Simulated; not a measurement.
# ZrSiIr: the cost of one run

Computed with an electronic-structure code (DFT PBE, scalar-relativistic, plane waves, PAW, unless a step's input says otherwise).

### Step 1. Starting point

The structure is hexagonal, space group P-6m2 (No. 187). The conventional cell has a = 3.674 Å, b = 3.674 Å, c = 7.977 Å, α = 90.00°, β = 90.00°, γ = 120.00°. Around Zr (site symmetry -6m2) lie 3 Ir at 2.12 Å and 6 Si at 2.71 Å. Around Zr (site symmetry -6m2) lie 3 Ir at 2.12 Å. Si (site symmetry 3m) is surrounded by 2 Ir at 1.69 to 2.30 Å. Ir (site symmetry -6m2) has 2 Si at 1.69 Å as nearest neighbours. Ir (site symmetry -6m2) has 3 Zr at 2.12 Å and 2 Si at 2.30 Å as nearest neighbours.

Coordinates:

```
CELL_PARAMETERS angstrom
3.67415 0.00000 0.00000
-1.83708 3.18191 0.00000
0.00000 0.00000 7.97728
ATOMIC_POSITIONS crystal
Zr 0.00000 0.00000 0.50000
Zr 0.00000 0.00000 0.00000
Si 0.66667 0.33333 0.71198
Si 0.66667 0.33333 0.28802
Ir 0.66667 0.33333 0.50000
Ir 0.66667 0.33333 0.00000
```

A structure generator made this guess: random cell by space group and Wyckoff sites (P-6m2, No. 187). Its size is a rough estimate.

### Step 2. The guess as it stands, on a coarse mesh

input.yaml

```yaml
crystal:
  lattice:
    - [3.67415069, 0.0, 0.0]
    - [-1.83707534, 3.18190783, 0.0]
    - [0.0, 0.0, 7.97727516]
  atoms:
    - { symbol: Zr, position: [0.0, 0.0, 0.5] }
    - { symbol: Zr, position: [0.0, 0.0, 0.0] }
    - { symbol: Si, position: [0.66666667, 0.33333333, 0.71198198] }
    - { symbol: Si, position: [0.66666667, 0.33333333, 0.28801802] }
    - { symbol: Ir, position: [0.66666667, 0.33333333, 0.5] }
    - { symbol: Ir, position: [0.66666667, 0.33333333, 0.0] }
basis:
  ecutwfc: 420
kpoints:
  mp_grid: { grid: [6, 6, 2] }
hamiltonian:
  xc: pbe
scf:
  occupations: { method: gaussian, width: 0.1 }
  lower_state_search: "off"
output:
  forces: true
  stress: true
  eigenvalues: true
```

Started as:

```bash
> dft run input.yaml --threads 1 --pin off --max-ram 2560MiB --backend cpu --events-out ev --progress --plain --runs-dir out
```

What time and memory should one allow on 1 thread of Intel Xeon at 2.70GHz, shared host?

About 6.6 s, with a peak of 0.37 GiB.
